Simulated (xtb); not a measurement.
**GFN2-xTB run of CH7GeNO (SMILES OC[NH][GeH3])**

Aim: a geometry optimisation of CH7GeNO. 

Program for the calculation: xtb 6.7.1 later snapshot.

4 further runs of the same task are left out: 1 that didn't finish, 3 set aside as unsound or not needed.

## 1. The system as given

The species is CH7GeNO (11 atoms), meant as a singlet with charge 0. SMILES: `OC[NH][GeH3]`. Geometry: a rough force-field guess. This is one conformer, not always the lowest. The run starts from this shape.

Bond lengths: O1–C2 1.338 Å, C2–N3 1.460 Å, N3–Ge4 1.940 Å, O1–H5 1.018 Å, C2–H6 1.126 Å, C2–H7 1.109 Å, N3–H8 1.070 Å, Ge4–H9 1.618 Å, Ge4–H10 1.480 Å, Ge4–H11 1.551 Å. Some angles: O1–C2–N3 107.3°, C2–N3–Ge4 106.7°, O1–C2–H6 108.4°, O1–C2–H7 111.4°, N3–C2–H6 112.0°, N3–C2–H7 110.2°, C2–O1–H5 108.9°, C2–N3–H8 106.5°, Ge4–N3–H8 102.3°, N3–Ge4–H9 106.4°.

## 2. A structure relaxation at GFN2-xTB

Input file struc.tmol:

```
$coord
     -2.416203822947      3.066458582430     -1.745540021317  o
     -0.879289565788      1.740815706005     -0.236404738191  c
     -0.907824430270     -0.871730661290     -1.124198071540  n
      1.459435486048     -2.725551989548      0.972831008957  ge
     -2.452675537152      4.894201690168     -1.145174031523  h
      1.065427589064      2.596483695236     -0.341851455945  h
     -1.503844049977      1.831711532600      1.762169611214  h
      0.013417055485     -0.877777784889     -2.923595287409  h
      0.332024880097     -2.658277739511      3.814034237332  h
      4.013967261318     -1.588125835135      0.930879088991  h
      1.399342195285     -5.515921585170      0.075400072373  h
$end
```

Command:

```
xtb struc.tmol --json -o --uhf 0 | tee xtb.out
```

Output:

```text
* xtb version 6.7.1
   ID    Z sym.   atoms
    1    8 o      1
    2    6 c      2
    3    7 n      3
    4   32 ge     4
    5    1 h      5-11

           -------------------------------------------------
          |                Calculation Setup                |
           -------------------------------------------------

          program call               : xtb struc.tmol --json -o --uhf 0
          coordinate file            : struc.tmol
          omp threads                :                     1

           -------------------------------------------------
          |                 G F N 2 - x T B                 |
           -------------------------------------------------

      * Hamiltonian:
        H0-scaling (s, p, d)           1.850000    2.230000    2.230000
        zeta-weighting                 0.500000
      * Dispersion:
        s8                             2.700000
        a1                             0.520000
        a2                             5.000000
        s9                             5.000000
      * Repulsion:
        kExp                           1.500000    1.000000
        rExp                           1.000000
      * Coulomb:
        alpha                          2.000000
        third order                    shell-resolved
        anisotropic                    true
        a3                             3.000000
        a5                             4.000000
        cn-shift                       1.200000
        cn-exp                         4.000000
        max-rad                        5.000000

          ...................................................
          :                      SETUP                      :
          :.................................................:
          :  # basis functions                  29          :
          :  # atomic orbitals                  28          :
          :  # shells                           16          :
          :  # electrons                        26          :
          :  max. iterations                   250          :
          :  Hamiltonian                  GFN2-xTB          :
          :  restarted?                      false          :
          :  GBSA solvation                  false          :
          :  PC potential                    false          :
          :  electronic temp.          300.0000000     K    :
          :  accuracy                    1.0000000          :
          :  -> integral cutoff          0.2500000E+02      :
          :  -> integral neglect         0.1000000E-07      :
          :  -> SCF convergence          0.1000000E-05 Eh   :
          :  -> wf. convergence          0.1000000E-03 e    :
          :  Broyden damping             0.4000000          :
          :  net charge                          0          :
          :  unpaired electrons                  0          :
          ...................................................

 iter      E             dE          RMSdq      gap      omega  full diag
   1    -14.5459310 -0.145459E+02  0.490E+00    4.92       0.0  T
   2    -14.5629776 -0.170466E-01  0.681E+00    7.72       1.0  T
   3    -14.6596204 -0.966428E-01  0.393E+00    6.81       1.0  T
[... 7 lines of this table left out ...]
  11    -14.6709906 -0.442901E-08  0.266E-04    6.43     113.4  T

   *** convergence criteria satisfied after 11 iterations ***

         #    Occupation            Energy/Eh            Energy/eV
      -------------------------------------------------------------
         1        2.0000           -0.7055041             -19.1977
       ...           ...                  ...                  ...
         7        2.0000           -0.5205149             -14.1639
         8        2.0000           -0.4769370             -12.9781
         9        2.0000           -0.4610886             -12.5469
[... 8 lines of this table left out ...]
        18                         -0.0083866              -0.2282
       ...                                ...                  ...
        28                          1.0765695              29.2949
      -------------------------------------------------------------
                  HL-Gap            0.2362639 Eh            6.4291 eV
             Fermi-level           -0.2667426 Eh           -7.2584 eV

 SCC (total)                   0 d,  0 h,  0 min,  0.007 sec
 SCC setup                      ...        0 min,  0.000 sec (  1.502%)
 Dispersion                     ...        0 min,  0.000 sec (  0.986%)
 classical contributions        ...        0 min,  0.000 sec (  0.175%)
 integral evaluation            ...        0 min,  0.001 sec ( 12.316%)
 iterations                     ...        0 min,  0.004 sec ( 55.724%)
 molecular gradient             ...        0 min,  0.002 sec ( 27.774%)
 printout                       ...        0 min,  0.000 sec (  1.333%)

[... 3 lines left out ...]
         :: total energy             -14.582736821934 Eh    ::
[... 32 lines left out ...]
          :   energy convergence         0.5000000E-05 Eh   :
          :   grad. convergence          0.1000000E-02 Eh/α :
[... 26 lines left out ...]
 * total energy  :   -14.5827368 Eh     change       -0.1091003E-09 Eh
[... 16 lines left out ...]
 * total energy  :   -14.5967995 Eh     change       -0.1406267E-01 Eh
[... 16 lines left out ...]
 * total energy  :   -14.6008497 Eh     change       -0.4050221E-02 Eh
[... 16 lines left out ...]
 * total energy  :   -14.6023803 Eh     change       -0.1530548E-02 Eh
[... 16 lines left out ...]
 * total energy  :   -14.6031448 Eh     change       -0.7645799E-03 Eh
[... 16 lines left out ...]
 * total energy  :   -14.6035052 Eh     change       -0.3603711E-03 Eh
[... 16 lines left out ...]
 * total energy  :   -14.6036974 Eh     change       -0.1921757E-03 Eh
[... 18 lines left out ...]
 * total energy  :   -14.6037697 Eh     change       -0.7228930E-04 Eh
[... 18 lines left out ...]
 * total energy  :   -14.6038408 Eh     change       -0.7114048E-04 Eh
[... 18 lines left out ...]
 * total energy  :   -14.6038923 Eh     change       -0.5147692E-04 Eh
[... 18 lines left out ...]
 * total energy  :   -14.6039578 Eh     change       -0.6554297E-04 Eh
[... 18 lines left out ...]
 * total energy  :   -14.6040111 Eh     change       -0.5329877E-04 Eh
[... 18 lines left out ...]
 * total energy  :   -14.6040648 Eh     change       -0.5368695E-04 Eh
[... 18 lines left out ...]
 * total energy  :   -14.6041031 Eh     change       -0.3823097E-04 Eh
[... 18 lines left out ...]
 * total energy  :   -14.6041159 Eh     change       -0.1287574E-04 Eh
[... 18 lines left out ...]
 * total energy  :   -14.6041271 Eh     change       -0.1122157E-04 Eh
[... 17 lines left out ...]
 * total energy  :   -14.6041337 Eh     change       -0.6547229E-05 Eh
[... 17 lines left out ...]
 * total energy  :   -14.6041392 Eh     change       -0.5489775E-05 Eh
[... 18 lines left out ...]
 * total energy  :   -14.6041456 Eh     change       -0.6453202E-05 Eh
[... 18 lines left out ...]
 * total energy  :   -14.6041490 Eh     change       -0.3343912E-05 Eh
[... 4 lines left out ...]
   *** GEOMETRY OPTIMIZATION CONVERGED AFTER 20 ITERATIONS ***
[... 2 lines left out ...]
 total energy gain   :        -0.0214122 Eh      -13.4363 kcal/mol
[... 15 lines left out ...]
 final structure:
[... 37 lines left out ...]
          |                Final Singlepoint                |
[... 18 lines left out ...]
          :  -> SCF convergence          0.1000000E-05 Eh   :
          :  -> wf. convergence          0.1000000E-03 e    :
[... 10 lines left out ...]
   *** convergence criteria satisfied after 3 iterations ***
[... 16 lines left out ...]
 SCC (total)                   0 d,  0 h,  0 min,  0.004 sec
 SCC setup                      ...        0 min,  0.000 sec (  2.003%)
 Dispersion                     ...        0 min,  0.000 sec (  0.925%)
 classical contributions        ...        0 min,  0.000 sec (  0.328%)
 integral evaluation            ...        0 min,  0.001 sec ( 19.505%)
 iterations                     ...        0 min,  0.001 sec ( 28.424%)
 molecular gradient             ...        0 min,  0.002 sec ( 45.545%)
 printout                       ...        0 min,  0.000 sec (  2.908%)

         :::::::::::::::::::::::::::::::::::::::::::::::::::::
         ::                     SUMMARY                     ::
         :::::::::::::::::::::::::::::::::::::::::::::::::::::
         :: total energy             -14.604148984238 Eh    ::
         :: gradient norm              0.000977067993 Eh/a0 ::
         :: HOMO-LUMO gap              6.626132806716 eV    ::
         ::.................................................::
         :: SCC energy               -14.717791998300 Eh    ::
         :: -> isotropic ES            0.031640804682 Eh    ::
         :: -> anisotropic ES          0.002003194612 Eh    ::
         :: -> anisotropic XC          0.003139985077 Eh    ::
         :: -> dispersion             -0.005319573753 Eh    ::
         :: repulsion energy           0.113643014062 Eh    ::
         :: add. restraining           0.000000000000 Eh    ::
         :: total charge              -0.000000000000 e     ::
         :::::::::::::::::::::::::::::::::::::::::::::::::::::

           -------------------------------------------------
          |                Property Printout                |
           -------------------------------------------------

    * Orbital Energies and Occupations

         #    Occupation            Energy/Eh            Energy/eV
      -------------------------------------------------------------
         1        2.0000           -0.6952756             -18.9194
         2        2.0000           -0.6461646             -17.5830
         3        2.0000           -0.6325527             -17.2126
[... 20 lines of this table left out ...]
        24                          0.2292297               6.2377
       ...                                ...                  ...
        28                          1.1021973              29.9923
      -------------------------------------------------------------
                  HL-Gap            0.2435059 Eh            6.6261 eV
             Fermi-level           -0.2515805 Eh           -6.8459 eV

     #   Z          covCN         q      C6AA      α(0)
     1   8          1.656    -0.443    21.704     6.289
     2   6          3.639     0.170    18.197     6.135
     3   7          2.604    -0.285    27.354     7.768
[... 7 lines of this table left out ...]
    11   1          0.940    -0.011     3.254     2.820

 Mol. C6AA /au·bohr⁶  :       1435.517682
 Mol. C8AA /au·bohr⁸  :      52848.181234
 Mol. α(0) /au        :         60.685602

Wiberg/Mayer (AO) data.
largest (>0.10) Wiberg bond orders for each atom

 ---------------------------------------------------------------------------
     #   Z sym  total        # sym  WBO       # sym  WBO       # sym  WBO
 ---------------------------------------------------------------------------
     1   8      1.958 --     2      0.986     5      0.899
     2   6      3.960 --     3      1.042     1      0.986     7      0.969
                             6      0.961
     3   7      3.272 --     4      1.108     2      1.042     8      0.941
     4  32      3.677 --     3      1.108    11      0.852     9      0.850
                            10      0.836
     5   1      0.914 --     1      0.899
     6   1      1.000 --     2      0.961
     7   1      1.000 --     2      0.969
     8   1      0.972 --     3      0.941
     9   1      1.000 --     4      0.850
    10   1      0.999 --     4      0.836
    11   1      1.000 --     4      0.852
 ---------------------------------------------------------------------------

Topologies differ in total number of bonds
Writing topology from bond orders to xtbtopo.mol

molecular dipole:
                 x           y           z       tot (Debye)
 q only:        0.285       0.201       0.244
   full:        0.377       0.641       0.171       1.940
molecular quadrupole (traceless):
                xx          xy          yy          xz          yz          zz
 q only:       -2.439      -1.893       3.713      -1.464       0.961      -1.275
  q+dip:       -3.196      -0.883       3.669      -3.490       2.569      -0.474
   full:       -3.936      -1.569       4.845      -3.163       2.167      -0.909

           -------------------------------------------------
          |                Geometry Summary                 |
           -------------------------------------------------

      molecular mass/u    :      121.6999794
   center of mass at/Å    :        0.2096449      -0.6437237       0.1652364
  moments of inertia/u·Å² :        0.2150782E+02   0.2924399E+03   0.2978141E+03
rotational constants/cm⁻¹ :        0.7837907E+00   0.5764477E-01   0.5660455E-01

 * 10 selected distances

     #   Z          #   Z                                           value/Å
     1   8          2   6                                         1.4082782
     2   6          3   7                                         1.4275227
     3   7          4  32                                         1.7966929 (max)
     1   8          5   1                                         0.9622985 (min)
     2   6          6   1                                         1.1099258
     2   6          7   1                                         1.1011621
     3   7          8   1                                         1.0089188
     4  32          9   1                                         1.4953209
     4  32         10   1                                         1.5118642
     4  32         11   1                                         1.4885060

 * 7 distinct bonds (by element types)

   Z      Z             #   av. dist./Å        max./Å        min./Å
   1 H    6 C           2     1.1055439     1.1099258     1.1011621
   1 H    7 N           1     1.0089188     1.0089188     1.0089188
   6 C    7 N           1     1.4275227     1.4275227     1.4275227
   1 H    8 O           1     0.9622985     0.9622985     0.9622985
   6 C    8 O           1     1.4082782     1.4082782     1.4082782
   1 H   32 Ge          3     1.4985637     1.5118642     1.4885060
   7 N   32 Ge          1     1.7966929     1.7966929     1.7966929

optimized geometry written to: xtbopt.tmol

           -------------------------------------------------
          | TOTAL ENERGY              -14.604148984238 Eh   |
          | GRADIENT NORM               0.000977067993 Eh/α |
          | HOMO-LUMO GAP               6.626132806716 eV   |
           -------------------------------------------------

------------------------------------------------------------------------
------------------------------------------------------------------------
 total:
 * wall-time:     0 d,  0 h,  0 min,  0.131 sec
 *  cpu-time:     0 d,  0 h,  0 min,  0.130 sec
 * ratio c/w:     0.995 speedup
 SCF:
 * wall-time:     0 d,  0 h,  0 min,  0.007 sec
 *  cpu-time:     0 d,  0 h,  0 min,  0.007 sec
 * ratio c/w:     0.989 speedup
 ANC optimizer:
 * wall-time:     0 d,  0 h,  0 min,  0.113 sec
 *  cpu-time:     0 d,  0 h,  0 min,  0.113 sec
 * ratio c/w:     0.996 speedup
```

Standard error:

```text
normal termination of xtb
```

It took 0.15 s on 1 thread of Arm Neoverse N1, shared host.

The path in brief:

| step | energy from the first frame kept (eV) |
| --- | --- |
| 0 | 0.0000 |
| 1 | -0.3827 |
| 2 | -0.4929 |
| 3 | -0.5345 |
| 4 | -0.5553 |
| 5 | -0.5651 |
| 6 | -0.5704 |
| 7 | -0.5723 |
| 8 | -0.5743 |
| 9 | -0.5757 |
| 10 | -0.5775 |
| 11 | -0.5789 |
| 12 | -0.5804 |
| 13 | -0.5814 |
| 14 | -0.5818 |
| 15 | -0.5821 |
| 16 | -0.5822 |
| 17 | -0.5824 |
| 18 | -0.5826 |
| 19 | -0.5827 |

After the run. Bond lengths: O1–C2 1.408 Å, C2–N3 1.428 Å, N3–Ge4 1.797 Å, O1–H5 0.962 Å, C2–H6 1.110 Å, C2–H7 1.101 Å, N3–H8 1.009 Å, Ge4–H9 1.495 Å, Ge4–H10 1.512 Å, Ge4–H11 1.489 Å. Some angles: O1–C2–N3 108.2°, C2–N3–Ge4 124.5°, O1–C2–H6 109.1°, O1–C2–H7 111.0°, N3–C2–H6 112.6°, N3–C2–H7 107.9°, C2–O1–H5 109.5°, C2–N3–H8 111.2°, Ge4–N3–H8 119.3°, N3–Ge4–H9 106.7°.

## 3. Outcome

At GFN2-xTB:

| quantity | value |
| --- | --- |
| total energy at the end | -14.60415 Eh |
| dipole moment | 1.94 D |
| HOMO energy | -10.16 eV |
| LUMO energy | -3.53 eV |
| HOMO–LUMO gap | 6.63 eV |
| dispersion energy | -13.97 kJ/mol |
| mean polarisability (D4 model) | 60.7 bohr³ |

In words: At the final geometry: Bond lengths: O1–C2 1.408 Å, C2–N3 1.428 Å, N3–Ge4 1.797 Å, O1–H5 0.962 Å, C2–H6 1.110 Å, C2–H7 1.101 Å, N3–H8 1.009 Å, Ge4–H9 1.495 Å, Ge4–H10 1.512 Å, Ge4–H11 1.489 Å. Some angles: O1–C2–N3 108.2°, C2–N3–Ge4 124.5°, O1–C2–H6 109.1°, O1–C2–H7 111.0°, N3–C2–H6 112.6°, N3–C2–H7 107.9°, C2–O1–H5 109.5°, C2–N3–H8 111.2°, Ge4–N3–H8 119.3°, N3–Ge4–H9 106.7°. The optimisation took 20 steps and changed the energy by -0.583 eV. Mulliken charges run from -0.44 on O1 to +0.29 on H5.
